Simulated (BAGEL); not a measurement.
# One shape, several levels: CH3BCl2 (BCl2Me)

Aim: a comparison of 3 runs (HF/STO-3G, HF/3-21G, HF/6-31G*) of CH3BCl2 (BCl2Me). 

Program for the calculation: BAGEL 1.2.2.

16 further runs of the same task are left out: 16 set aside as unsound or not needed.

### 1 Starting point

The species is CH3BCl2 (7 atoms), meant as a singlet with charge 0. SMILES: `CB(Cl)Cl`. One bond was lengthened or shortened from a relaxed shape.

Bond lengths: B1–Cl2 1.720 Å, B1–Cl3 1.718 Å, B1–C4 1.581 Å, C4–H5 1.090 Å, C4–H6 1.087 Å, C4–H7 1.250 Å. Angles: Cl2–B1–Cl3 118.1°, Cl2–B1–C4 120.8°, Cl3–B1–C4 121.1°, B1–C4–H5 110.0°, B1–C4–H6 112.7°, B1–C4–H7 112.3°, H5–C4–H6 106.7°, H5–C4–H7 106.3°, H6–C4–H7 108.5°.

### 2 A single-point energy at HF/STO-3G (density fitting with qzvpp-jkfit) (run 1)

File hf.json:

```json
{ "bagel" : [

{
  "title" : "molecule",
  "basis" : "sto-3g",
  "df_basis" : "qzvpp-jkfit",
  "angstrom" : "true",
  "geometry" : [
    { "atom" : "B", "xyz" : [    0.330600,    0.830055,   -0.075427 ] },
    { "atom" : "Cl", "xyz" : [    2.050130,    0.857815,   -0.064437 ] },
    { "atom" : "Cl", "xyz" : [   -0.502070,    2.331675,   -0.130607 ] },
    { "atom" : "C", "xyz" : [   -0.457870,   -0.539975,   -0.068007 ] },
    { "atom" : "H", "xyz" : [   -0.546880,   -0.924175,   -1.084477 ] },
    { "atom" : "H", "xyz" : [   -1.469210,   -0.439915,    0.317453 ] },
    { "atom" : "H", "xyz" : [    0.132870,   -1.423710,    0.590240 ] }
  ]
},
{
  "title" : "hf"
},
{
  "title" : "print",
  "file" : "orbitals.molden",
  "orbitals" : "true"
}

]}
```

Launch:

```bash
$ BAGEL_NUM_THREADS=1 BAGEL hf.json > hf.out
```

What it wrote:

```text
* using 1 threads per process

  ===============================================================
  ===============================================================

  *** Geometry ***

  { "atom" : "B", "xyz" : [      0.624743,      1.568577,     -0.142536 ] },
  { "atom" : "Cl", "xyz" : [      3.874184,      1.621035,     -0.121768 ] },
  { "atom" : "Cl", "xyz" : [     -0.948775,      4.406227,     -0.246811 ] },
  { "atom" : "C", "xyz" : [     -0.865249,     -1.020405,     -0.128515 ] },
  { "atom" : "H", "xyz" : [     -1.033453,     -1.746438,     -2.049365 ] },
  { "atom" : "H", "xyz" : [     -2.776405,     -0.831319,      0.599899 ] },
  { "atom" : "H", "xyz" : [      0.251088,     -2.690422,      1.115392 ] },

  Number of auxiliary basis functions:      460

  Since a DF basis is specified, we compute 2- and 3-index integrals:
    o Being stored without compression. Storage requirement is 0.004 GB

  Number of basis functions:       31
  Number of electrons      :       48

    * METHOD: MOLECULE                             0.15

  *** RHF ***

  === Nuclear Repulsion ===
   180.6400289565

      * DIIS with orbital gradients will be used.

  === RHF iteration (sto-3g) ===
      0       -972.67108236          0.01439884           0.02
      1       -972.75344701          0.00427539           0.02
      2       -972.75988029          0.00078283           0.02
      3       -972.76025247          0.00006249           0.02
      4       -972.76025508          0.00001870           0.02
      5       -972.76025536          0.00000395           0.02
      6       -972.76025537          0.00000096           0.02
      7       -972.76025537          0.00000020           0.02
      8       -972.76025537          0.00000005           0.02
      9       -972.76025537          0.00000002           0.02
     10       -972.76025537          0.00000001           0.02
    * SCF iteration converged.

    * Permanent dipole moment:
           (    0.383511,     0.658090,     0.007380) a.u.

    * METHOD: HF                                   0.32

    * METHOD: PRINT                                0.00

  ===============================================================
```

Run time: 0.7 s. Hardware: 1 thread of Arm Neoverse V2, shared host.

### 3 The energy at HF/3-21G (density fitting with qzvpp-jkfit) (run 2)

File hf.json:

```json
{ "bagel": [

{
  "title": "molecule",
  "basis": "3-21g",
  "df_basis": "qzvpp-jkfit",
  "angstrom": "true",
  "geometry": [
    { "atom": "B", "xyz": [       0.330600,       0.830055,      -0.075427 ] },
    { "atom": "Cl", "xyz": [       2.050130,       0.857815,      -0.064437 ] },
    { "atom": "Cl", "xyz": [      -0.502070,       2.331675,      -0.130607 ] },
    { "atom": "C", "xyz": [      -0.457870,      -0.539975,      -0.068007 ] },
    { "atom": "H", "xyz": [      -0.546880,      -0.924175,      -1.084477 ] },
    { "atom": "H", "xyz": [      -1.469210,      -0.439915,       0.317453 ] },
    { "atom": "H", "xyz": [       0.132870,      -1.423710,       0.590240 ] }
  ]
},

{ "title": "hf" },

{ "title": "print", "file": "orbitals.molden", "orbitals": "true" }

]}
```

Launch:

```bash
$ BAGEL_NUM_THREADS=1 BAGEL hf.json > hf.out
```

What it wrote:

```text
* using 1 threads per process

  ===============================================================
  ===============================================================

  *** Geometry ***

  { "atom" : "B", "xyz" : [      0.624743,      1.568577,     -0.142536 ] },
  { "atom" : "Cl", "xyz" : [      3.874184,      1.621035,     -0.121768 ] },
  { "atom" : "Cl", "xyz" : [     -0.948775,      4.406227,     -0.246811 ] },
  { "atom" : "C", "xyz" : [     -0.865249,     -1.020405,     -0.128515 ] },
  { "atom" : "H", "xyz" : [     -1.033453,     -1.746438,     -2.049365 ] },
  { "atom" : "H", "xyz" : [     -2.776405,     -0.831319,      0.599899 ] },
  { "atom" : "H", "xyz" : [      0.251088,     -2.690422,      1.115392 ] },

  Number of auxiliary basis functions:      460

  Since a DF basis is specified, we compute 2- and 3-index integrals:
    o Being stored without compression. Storage requirement is 0.009 GB

  Number of basis functions:       50
  Number of electrons      :       48

    * METHOD: MOLECULE                             0.15

  *** RHF ***

  === Nuclear Repulsion ===
   180.6400289565

      * DIIS with orbital gradients will be used.

  === RHF iteration (3-21g) ===
      0       -978.53205571          0.01495569           0.04
      1       -978.59537361          0.00509660           0.04
      2       -978.60258025          0.00105374           0.04
      3       -978.60308533          0.00015127           0.04
      4       -978.60309595          0.00005151           0.04
      5       -978.60309698          0.00000816           0.04
      6       -978.60309702          0.00000224           0.04
      7       -978.60309703          0.00000040           0.04
      8       -978.60309703          0.00000013           0.04
      9       -978.60309703          0.00000003           0.04
     10       -978.60309703          0.00000001           0.04
    * SCF iteration converged.

    * Permanent dipole moment:
           (    0.426638,     0.691205,     0.026255) a.u.

    * METHOD: HF                                   0.52

    * METHOD: PRINT                                0.01

  ===============================================================
```

It took 0.92 s on 1 thread of Arm Neoverse V2, shared host.

### 4 The energy at HF/6-31G(d) (density fitting with qzvpp-jkfit, spherical functions) (run 3)

File calc.json:

```json
{ "bagel": [

{
  "title": "molecule",
  "basis": "6-31gs.json",
  "df_basis": "qzvpp-jkfit",
  "angstrom": true,
  "geometry": [
    { "atom": "B", "xyz": [       0.330600,       0.830055,      -0.075427 ] },
    { "atom": "Cl", "xyz": [       2.050130,       0.857815,      -0.064437 ] },
    { "atom": "Cl", "xyz": [      -0.502070,       2.331675,      -0.130607 ] },
    { "atom": "C", "xyz": [      -0.457870,      -0.539975,      -0.068007 ] },
    { "atom": "H", "xyz": [      -0.546880,      -0.924175,      -1.084477 ] },
    { "atom": "H", "xyz": [      -1.469210,      -0.439915,       0.317453 ] },
    { "atom": "H", "xyz": [       0.132870,      -1.423710,       0.590240 ] }
  ]
},

{
  "title": "hf"
},

{
  "title": "print",
  "file": "orbitals.molden",
  "orbitals": true
}

]}
```

The basis set 6-31G* is read from a file made from the Basis Set Exchange's data (not shown).

Launch:

```bash
$ BAGEL_NUM_THREADS=1 BAGEL calc.json > calc.out
```

What it wrote:

```text
* using 1 threads per process

  ===============================================================
  ===============================================================

  *** Geometry ***

  { "atom" : "B", "xyz" : [      0.624743,      1.568577,     -0.142536 ] },
  { "atom" : "Cl", "xyz" : [      3.874184,      1.621035,     -0.121768 ] },
  { "atom" : "Cl", "xyz" : [     -0.948775,      4.406227,     -0.246811 ] },
  { "atom" : "C", "xyz" : [     -0.865249,     -1.020405,     -0.128515 ] },
  { "atom" : "H", "xyz" : [     -1.033453,     -1.746438,     -2.049365 ] },
  { "atom" : "H", "xyz" : [     -2.776405,     -0.831319,      0.599899 ] },
  { "atom" : "H", "xyz" : [      0.251088,     -2.690422,      1.115392 ] },

  Number of auxiliary basis functions:      460

  Since a DF basis is specified, we compute 2- and 3-index integrals:
    o Being stored without compression. Storage requirement is 0.018 GB

  Number of basis functions:       70
  Number of electrons      :       48

    * METHOD: MOLECULE                             0.20

  *** RHF ***

  === Nuclear Repulsion ===
   180.6400289565

      * DIIS with orbital gradients will be used.

  === RHF iteration (6-31gs.json) ===
      0       -983.26779345          0.01115802           0.06
      1       -983.33233637          0.00394588           0.06
      2       -983.33920001          0.00119623           0.06
      3       -983.34003549          0.00018659           0.06
      4       -983.34005821          0.00005793           0.06
      5       -983.34006105          0.00001691           0.06
      6       -983.34006125          0.00000500           0.06
      7       -983.34006127          0.00000150           0.06
      8       -983.34006128          0.00000043           0.06
      9       -983.34006128          0.00000016           0.07
     10       -983.34006128          0.00000004           0.06
     11       -983.34006128          0.00000001           0.06
     12       -983.34006128          0.00000000           0.06
    * SCF iteration converged.

    * Permanent dipole moment:
           (    0.323888,     0.486822,     0.029196) a.u.

    * METHOD: HF                                   0.90

    * METHOD: PRINT                                0.01

  ===============================================================
```

Run time: 1.4 s. Hardware: 1 thread of Arm Neoverse V2, shared host; peak memory 0.093 GiB.

### 5 The series

| run | level | energy (Eh) | dipole moment (D) | HOMO energy (eV) | LUMO energy (eV) | wall time |
| --- | --- | --- | --- | --- | --- | --- |
| 1 | HF/STO-3G (density fitting with qzvpp-jkfit) | -972.760255 | 1.94 | -10.99 | 5.39 | 0.7 s |
| 2 | HF/3-21G (density fitting with qzvpp-jkfit) | -978.603097 | 2.07 | -12.52 | 2.38 | 0.92 s |
| 3 | HF/6-31G* (density fitting with qzvpp-jkfit, spherical functions) | -983.340061 | 1.49 | -12.29 | 2.75 | 1.4 s |

### 6 Summary of results

```
            quantity          value
 run 3: total energy  -983.34006 Eh
run 3: dipole moment         1.49 D
  run 3: HOMO energy      -12.29 eV
  run 3: LUMO energy        2.75 eV
run 3: HOMO–LUMO gap       15.04 eV
```

What this shows: The dipole moment (its size) runs from 1.49 D (HF/6-31G*) to 2.07 D (HF/3-21G). The HOMO–LUMO gap runs from 14.90 eV (HF/3-21G) to 16.37 eV (HF/STO-3G). In run 1 the basis is minimal, so the values are rough. All runs together took 3 s, the longest 1.4 s.
